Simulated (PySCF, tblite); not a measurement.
**C5H12B2O2: geometry, infrared bands and NMR shifts**

Wanted: the infrared bands and NMR shifts of C5H12B2O2 (`COB1CBC[C@@H](C)O1`), by calculation.

Computed with tblite 0.8.0 and PySCF 2.14.0, with density-fitted response routines of our own, on a single molecule in the gas phase. Atoms are numbered from 0 throughout.

## Step 1: The molecule as given

21 atoms, charge 0, multiplicity 1; geometry from: force field or distance geometry start.

Bonds of the start (Å): C0–O1 1.39, O1–B2 1.46, B2–C3 1.59, C3–B4 1.62, B4–C5 1.59, C5–C6 1.53, C6–C7 1.49, C6–O8 1.38, O8–B2 1.47, C0–H9 1.11, C0–H10 1.12, C0–H11 1.11, C3–H12 1.09, C3–H13 1.12, B4–H14 1.18, C5–H15 1.12, C5–H16 1.12, C6–H17 1.13, C7–H18 1.12, C7–H19 1.13, C7–H20 1.10.

## Step 2: Relaxing the molecule with GFN2-xTB

The job: settings as JSON, then the geometry in Å.

```
{"job": {"kind": "relax", "xc": "GFN2-xTB", "basis": "xTB"}, "charge": 0, "multiplicity": 1}
C      3.213700     0.870200     0.019200
O      1.973400     0.558500     0.565200
B      1.026800     0.020800    -0.412000
C      0.713800    -1.530900    -0.232900
B     -0.332700    -1.543800     1.000800
C     -1.391200    -0.356400     0.964800
C     -1.350800     0.294400    -0.415700
C     -2.534900     1.149200    -0.704700
O     -0.126100     0.889600    -0.668700
H      3.398800     0.278000    -0.902100
H      3.186300     1.969800    -0.196000
H      3.962200     0.654400     0.813900
H      1.598400    -2.133900    -0.023000
H      0.191300    -1.913500    -1.147800
H      0.043900    -2.021500     2.016000
H     -1.222300     0.384200     1.785800
H     -2.387900    -0.850300     1.051300
H     -1.394800    -0.590000    -1.123200
H     -2.758500     1.017200    -1.792700
H     -3.401900     0.660500    -0.171700
H     -2.416400     2.210500    -0.427000
```

The run is started by

```
OMP_NUM_THREADS=1 python probes_run.py task.json out
```

The driver reads the jobs from task.json and runs them one after another.

Output:

```text
step      E/eV     max force
  0    -746.24742    3.765
  1    -746.79202    2.400
  2    -747.08240    1.420
  3    -747.18320    1.050
  4    -747.26848    0.503
  5    -747.30267    0.468
  6    -747.38110    0.608
  7    -747.43012    0.594
  8    -747.47654    0.591
  9    -747.51069    0.564
 10    -747.54215    0.443
 11    -747.56783    0.377
 12    -747.59215    0.376
 13    -747.61683    0.369
 14    -747.64491    0.428
 15    -747.67651    0.549
 16    -747.71319    0.633
 17    -747.75263    0.562
 18    -747.78735    0.428
 19    -747.81965    0.371
 20    -747.85126    0.367
 21    -747.88163    0.449
 22    -747.90785    0.497
 23    -747.92999    0.488
 24    -747.95813    0.402
 25    -747.99003    0.340
 26    -748.00974    0.333
 27    -748.03471    0.404
 28    -748.05613    0.331
 29    -748.07641    0.325
 30    -748.09330    0.291
 31    -748.10607    0.385
 32    -748.11821    0.320
 33    -748.12863    0.215
 34    -748.14028    0.153
 35    -748.14434    0.155
 36    -748.15121    0.157
 37    -748.15597    0.158
 38    -748.16172    0.150
 39    -748.16773    0.179
 40    -748.17418    0.171
 41    -748.17996    0.180
 42    -748.18503    0.159
 43    -748.18951    0.119
 44    -748.19300    0.137
 45    -748.19551    0.120
 46    -748.19759    0.079
 47    -748.19938    0.070
 48    -748.20083    0.074
 49    -748.20213    0.074
 50    -748.20354    0.095
 51    -748.20515    0.089
 52    -748.20655    0.094
 53    -748.20741    0.073
 54    -748.20798    0.051
 55    -748.20859    0.052
 56    -748.20934    0.064
 57    -748.21016    0.063
 58    -748.21095    0.064
 59    -748.21175    0.065
 60    -748.21267    0.063
 61    -748.21380    0.070
 62    -748.21508    0.072
 63    -748.21628    0.079
 64    -748.21726    0.074
 65    -748.21810    0.060
 66    -748.21899    0.070
 67    -748.21994    0.073
 68    -748.22082    0.073
 69    -748.22158    0.067
 70    -748.22231    0.070
 71    -748.22316    0.066
 72    -748.22406    0.058
 73    -748.22489    0.061
 74    -748.22542    0.048
 75    -748.22586    0.043
 76    -748.22619    0.039
 77    -748.22642    0.032
 78    -748.22659    0.026
 79    -748.22674    0.022
 80    -748.22686    0.024
 81    -748.22696    0.020
 82    -748.22703    0.017
 83    -748.22710    0.019
 84    -748.22716    0.017
 85    -748.22720    0.014
 86    -748.22723    0.012
 87    -748.22726    0.012
 88    -748.22729    0.010
```

Along the way: (not every step is listed)

| step | energy from step 0 (eV) | largest force (eV/Å) |
| --- | --- | --- |
| 0 | 0.0000 | 3.7652 |
| 1 | -0.5446 | 2.3997 |
| 2 | -0.8350 | 1.4198 |
| 3 | -0.9358 | 1.0501 |
| 4 | -1.0211 | 0.5031 |
| 5 | -1.0553 | 0.4683 |
| 6 | -1.1337 | 0.6079 |
| 7 | -1.1827 | 0.5941 |
| 8 | -1.2291 | 0.5914 |
| 15 | -1.4291 | 0.5492 |
| 22 | -1.6604 | 0.4968 |
| 29 | -1.8290 | 0.3250 |
| 36 | -1.9038 | 0.1572 |
| 43 | -1.9421 | 0.1191 |
| 50 | -1.9561 | 0.0951 |
| 57 | -1.9627 | 0.0627 |
| 64 | -1.9698 | 0.0740 |
| 71 | -1.9757 | 0.0663 |
| 78 | -1.9792 | 0.0258 |
| 83 | -1.9797 | 0.0187 |
| 84 | -1.9797 | 0.0166 |
| 85 | -1.9798 | 0.0145 |
| 86 | -1.9798 | 0.0121 |
| 87 | -1.9798 | 0.0119 |
| 88 | -1.9799 | 0.0099 |

Close pairs (by a distance rule), those that changed most:

| bond | before (Å) | after (Å) | change (Å) |
| --- | --- | --- | --- |
| B2–O8 | 1.466 | 1.352 | -0.115 |
| O1–B2 | 1.463 | 1.354 | -0.109 |
| C3–B4 | 1.618 | 1.557 | -0.061 |
| C7–H19 | 1.129 | 1.087 | -0.042 |
| C6–C7 | 1.489 | 1.526 | +0.038 |
| C6–O8 | 1.385 | 1.422 | +0.037 |
| C7–H18 | 1.119 | 1.087 | -0.032 |
| C6–H17 | 1.133 | 1.102 | -0.031 |

The final coordinates are the input of the step that follows.

## Step 3: Infrared spectrum with GFN2-xTB

The job: settings as JSON, then the geometry in Å.

```
{"job": {"kind": "ir", "xc": "GFN2-xTB", "basis": "xTB"}, "charge": 0, "multiplicity": 1}
C      3.307721     0.697358    -0.195673
O      1.988206     1.122093    -0.424347
B      0.906640     0.313114    -0.334108
C      0.913718    -1.259122     0.052936
B     -0.172413    -1.363191     1.163957
C     -1.536211    -0.628730     0.848051
C     -1.489236     0.163523    -0.468084
C     -2.651009     1.145363    -0.594835
O     -0.282396     0.906812    -0.580785
H      3.598557    -0.089141    -0.898163
H      3.955108     1.562840    -0.340770
H      3.431164     0.322856     0.824645
H      1.892081    -1.666509     0.296594
H      0.568004    -1.751782    -0.859139
H      0.025205    -1.827574     2.221403
H     -1.757745     0.068049     1.662287
H     -2.384776    -1.315109     0.809842
H     -1.528200    -0.548667    -1.308320
H     -2.590723     1.673470    -1.542897
H     -3.598668     0.615392    -0.541954
H     -2.603947     1.875898     0.208889
```

Output:

```text
mode    cm-1     km/mol
  1      82.7      0.51
  2      95.6      1.94
  3     118.6      1.70
  4     143.3      1.53
  5     175.2      2.94
  6     193.4      2.96
  7     206.4      1.08
  8     284.6      0.73
  9     356.4      1.74
 10     396.3      2.03
 11     435.8      5.16
 12     466.8     23.30
 13     487.9      7.64
 14     544.3      2.02
 15     601.7      9.96
 16     696.7      1.67
 17     794.1     30.36
 18     825.8     35.79
 19     830.1     74.68
 20     891.1     12.28
 21     933.5     85.45
 22     963.9     27.45
 23     972.3     60.80
 24    1013.4     65.62
 25    1046.2     81.83
 26    1089.6      7.69
 27    1116.4     69.93
 28    1128.6      0.74
 29    1144.4      4.95
 30    1159.1     98.27
 31    1169.8     15.59
 32    1178.8     94.40
 33    1235.7    141.57
 34    1253.6     71.07
 35    1280.9    757.12
 36    1319.5     77.20
 37    1331.0     29.41
 38    1398.2      4.27
 39    1411.0     12.09
 40    1444.9     10.91
 41    1461.0      4.05
 42    1477.3      1.85
 43    1479.0      3.85
 44    1481.9      4.17
 45    1496.1      3.81
 46    2625.2    169.98
 47    2830.3     69.08
 48    2933.8     40.43
 49    2945.4     35.90
 50    2947.7     30.84
 51    2953.1     30.40
 52    2976.3     26.24
 53    2993.6     27.51
 54    3021.1     63.82
 55    3038.6     33.63
 56    3041.3     31.59
 57    3046.1     21.99
```

The strongest bands and the atoms that carry them (share of the mass-weighted mode):

| cm⁻¹ | km/mol | atoms |
| --- | --- | --- |
| 934 | 85.5 | H14 33 %, C3 12 % |
| 1046 | 81.8 | C0 28 %, B2 27 %, O1 23 % |
| 1159 | 98.3 | C6 26 %, H17 10 % |
| 1179 | 94.4 | H12 31 %, B4 27 %, H14 11 % |
| 1236 | 141.6 | B2 30 %, O1 15 %, O8 15 %, B4 12 % |
| 1281 | 757.1 | B2 46 %, O1 15 %, H17 13 % |
| 1320 | 77.2 | H17 61 % |
| 2625 | 170.0 | H14 92 % |

## Step 4: NMR shieldings: PBE0/pcSseg-1

Same as in step 3 but for these lines:

```diff
@@ -1,2 +1,2 @@
-{"job": {"kind": "ir", "xc": "GFN2-xTB", "basis": "xTB"}, "charge": 0, "multiplicity": 1}
+{"job": {"kind": "nmr", "xc": "PBE0", "basis": "pcSseg-1"}, "charge": 0, "multiplicity": 1}
 C      3.307721     0.697358    -0.195673
```

Level: GIAO PBE0/pcSseg-1 NMR shielding, non-relativistic, gas phase.

Output:

```text
coarse grid: 17216 points
cycle   1  E = -397.2683444210  dE =  1.149e+00  |g| = 8.557e-01  |ddm| = 3.898e+00
cycle   2  E = -397.1432091661  dE =  1.251e-01  |g| = 1.203e+00  |ddm| = 1.628e+00
cycle   3  E = -397.4117401397  dE = -2.685e-01  |g| = 1.310e-01  |ddm| = 1.067e+00
cycle   4  E = -397.4150171038  dE = -3.277e-03  |g| = 4.063e-02  |ddm| = 1.199e-01
cycle   5  E = -397.4153939572  dE = -3.769e-04  |g| = 7.689e-03  |ddm| = 3.407e-02
cycle   6  E = -397.4154025978  dE = -8.641e-06  |g| = 4.071e-03  |ddm| = 7.398e-03
cycle   7  E = -397.4154054419  dE = -2.844e-06  |g| = 6.011e-04  |ddm| = 2.695e-03
final grid: 165336 points
cycle   8  E = -397.4864256619  dE = -5.982e-05  |g| = 1.398e-02  |ddm| = 3.652e-02
cycle   9  E = -397.4863886060  dE =  3.706e-05  |g| = 2.004e-02  |ddm| = 2.177e-02
cycle  10  E = -397.4864649769  dE = -7.637e-05  |g| = 1.659e-03  |ddm| = 1.320e-02
cycle  11  E = -397.4864655716  dE = -5.946e-07  |g| = 2.030e-04  |ddm| = 1.556e-03
cycle  12  E = -397.4864655794  dE = -7.884e-09  |g| = 7.013e-05  |ddm| = 2.320e-04
cycle  13  E = -397.4864655804  dE = -9.912e-10  |g| = 2.932e-05  |ddm| = 7.953e-05
converged SCF energy = -397.4864655804

GIAO shielding tensors (ppm)
atom      isotropic    diamagn.    paramagn.     s11        s22        s33       span
  0 C      131.621     242.140    -110.519    106.376    107.835    180.651     74.274
  1 O      225.808     395.426    -169.617     51.206    294.600    331.619    280.414
  2 B       71.535     198.217    -126.682     63.714     66.787     84.105     20.391
  3 C      162.109     260.380     -98.272    119.469    169.785    197.072     77.603
  4 B       12.744     191.657    -178.913    -64.737    -21.063    124.031    188.769
  5 C      143.469     255.915    -112.446    121.384    150.222    158.801     37.417
  6 C      113.022     243.836    -130.814     84.976    101.937    152.152     67.176
  7 C      159.734     246.078     -86.344    143.449    150.551    185.201     41.752
  8 O      148.159     397.985    -249.827     -5.015    183.608    265.883    270.898
  9 H       27.837      28.409      -0.572     24.216     25.794     33.502      9.286
 10 H       27.725      26.905       0.820     23.411     25.919     33.846     10.435
 11 H       27.916      29.215      -1.299     23.936     26.178     33.634      9.698
 12 H       29.555      33.314      -3.759     25.995     29.000     33.670      7.675
 13 H       30.614      33.633      -3.020     25.511     29.603     36.727     11.216
 14 H       23.605      30.674      -7.069     18.643     26.010     26.163      7.520
 15 H       30.393      32.802      -2.409     26.416     29.630     35.133      8.717
 16 H       30.210      31.602      -1.392     26.250     28.492     35.887      9.636
 17 H       27.324      33.107      -5.783     23.834     27.398     30.739      6.905
 18 H       29.911      29.091       0.820     25.643     27.792     36.298     10.655
 19 H       30.673      28.738       1.935     26.602     28.560     36.857     10.254
 20 H       30.478      30.023       0.454     27.551     28.606     35.275      7.724
```

It took 32 s on 1 thread of Arm Neoverse V2, shared host; peak memory 1 GiB.

Shifts follow as δ = σ(reference) − σ, with reference shieldings (ppm) from runs at the same level and on the same kind of geometry: 1H TMS 31.72, 13C TMS 186.9, 17O H2O 336.1, 11B BF3·OEt2 100.1. The references are single molecules in the gas phase, so shifts against H2O, NH3, PH3, H3PO4 or CFCl3 are not on the usual liquid scales and can be off by tens of ppm. Atoms listed in one row are averaged.

| atoms | environment | σ (ppm) | δ (ppm) | δ scaled to CDCl3 |
| --- | --- | --- | --- | --- |
| C6 | sp3 CH bonded to O | 113.0 | 73.9 | 70.2 |
| C0 | methyl carbon bonded to O | 131.6 | 55.3 | 52.1 |
| C5 | sp3 CH2 bonded to B | 143.5 | 43.5 | 40.5 |
| C7 | methyl carbon | 159.7 | 27.2 | 24.6 |
| C3 | sp3 CH2 bonded to 2 B | 162.1 | 24.8 | 22.3 |
| H14 | hydrogen on a boron bonded to 2 C, in a 6-membered ring | 23.61 | 8.11 | – |
| H17 | hydrogen on an sp3 CH bonded to O | 27.32 | 4.39 | 4.25 |
| H9, H10, H11 | hydrogen on a methyl carbon bonded to O | 27.83 | 3.89 | 3.77 |
| H12 | hydrogen on an sp3 CH2 bonded to 2 B | 29.55 | 2.16 | 2.14 |
| H16 | hydrogen on an sp3 CH2 bonded to B | 30.21 | 1.51 | 1.53 |
| H18, H19, H20 | hydrogen on a methyl carbon | 30.35 | 1.36 | 1.39 |
| H15 | hydrogen on an sp3 CH2 bonded to B | 30.39 | 1.32 | 1.35 |
| H13 | hydrogen on an sp3 CH2 bonded to 2 B | 30.61 | 1.10 | 1.15 |
| O8 | oxygen bonded to C, B, in a 6-membered ring | 148.2 | 187.9 | – |
| O1 | oxygen bonded to C, B | 225.8 | 110.3 | – |
| B4 | boron bonded to 2 C, H, in a 6-membered ring | 12.7 | 87.3 | – |
| B2 | boron bonded to C, 2 O, in a 6-membered ring | 71.5 | 28.5 | – |

The scaled column applies a straight-line fit of computed shieldings to shifts measured in CDCl3 (root-mean-square error 0.16 ppm for H, 1.9 ppm for C).

Charges from the same density, by scheme (e):

| atoms | Mulliken | IAO | Hirshfeld | ESP fit |
| --- | --- | --- | --- | --- |
| C0 | -0.02 | -0.19 | -0.03 | -0.15 |
| O1 | -0.48 | -0.39 | -0.18 | -0.44 |
| B2 | 0.61 | 0.50 | 0.24 | 0.89 |
| C3 | -0.68 | -0.58 | -0.22 | -0.69 |
| B4 | 0.35 | 0.19 | 0.17 | 0.51 |
| C5 | -0.44 | -0.43 | -0.15 | -0.59 |
| C6 | -0.03 | 0.11 | 0.06 | 0.83 |
| C7 | -0.19 | -0.42 | -0.12 | -0.64 |
| O8 | -0.46 | -0.40 | -0.18 | -0.74 |

Mayer bond orders: C0–O1 0.90, O1–B2 1.20, B2–C3 0.92, C3–B4 1.05, B4–C5 0.98, C5–C6 1.03, C6–C7 1.06, C6–O8 0.85, O8–B2 1.19.

Ring of atoms B2, C3, B4, C5, C6, O8: NICS(0) -0.5, NICS(1) -2.8, NICS(1)zz -0.1 ppm (means of both faces; NICS(1) differs between them: -4.6 and -0.9).


## Step 5: Outcome

| quantity | value |
| --- | --- |
| strongest single infrared mode (GFN2-xTB) | 1281 cm⁻¹, 757 km/mol |
| zero-point energy (GFN2-xTB) | 107.2 kcal/mol |
| 13C shifts against TMS (PBE0/pcSseg-1) | 73.9, 55.3, 43.5, 27.2, 24.8 ppm |
| 1H shifts against TMS (PBE0/pcSseg-1, means over atoms taken as alike) | 8.11, 4.39, 3.89, 2.16, 1.51, 1.36, 1.32, 1.10 ppm |
| 17O shifts against H2O (PBE0/pcSseg-1) | 187.9, 110.3 ppm |
| 11B shifts against BF3·OEt2 (PBE0/pcSseg-1) | 87.3, 28.5 ppm |

Over 88 steps the energy fell by 1.980 eV; of the close pairs, B2–O8 changed most, 1.466 to 1.352 Å. No mode is imaginary among the 57: a minimum at this level. The strongest single mode, at 1281 cm⁻¹, has its largest shares on B2, O1 and H17 (the list is cut at 3 atoms). Unscaled tight-binding wavenumbers are off by several per cent, some by more. Its intensities can rank the bands wrongly. C6 (sp3 CH bonded to O) lies farthest downfield among carbon, at 73.9 ppm; pulled downfield by the heteroatom.
